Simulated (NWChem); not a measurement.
**Atomisation of imidazole (C3H4N2)**

```xyz
9

C      0.8914     0.7617     0.0000
C      0.9839    -0.6129     0.0000
N     -0.3200    -1.0584     0.0000
C     -1.1249     0.0466     0.0000
N     -0.4237     1.1565     0.0000
H      1.7070     1.4842     0.0000
H      1.8322    -1.2927     0.0000
H     -0.6227    -2.0250     0.0000
H     -2.2130    -0.0265     0.0000
```
Charge 0, spin multiplicity 1.

The numbers come from NWChem runs, not from measurements. The geometry was optimised at B3LYP/def2-SVP, a minimum by its harmonic frequencies.

Basis set: def2-TZVP. The atomisation energy is electronic alone: no zero-point, thermal, spin-orbit or counterpoise terms. No value is extrapolated to the basis-set limit. Free atoms are single determinants with multiplicities C 3, N 4, H 2.

B3LYP has NWChem's definition, with VWN1-RPA local correlation. The stability of the SCF solutions was not checked.

Problem. One of these methods gave an atomisation energy of 993.3 kcal/mol. Which?
A) PBE
B) B3LYP
C) LDA (SVWN5)
D) PBE0

Solution. A, PBE. The others give 1123.1 (LDA (SVWN5)), 948.8 (B3LYP), 963.0 (PBE0).
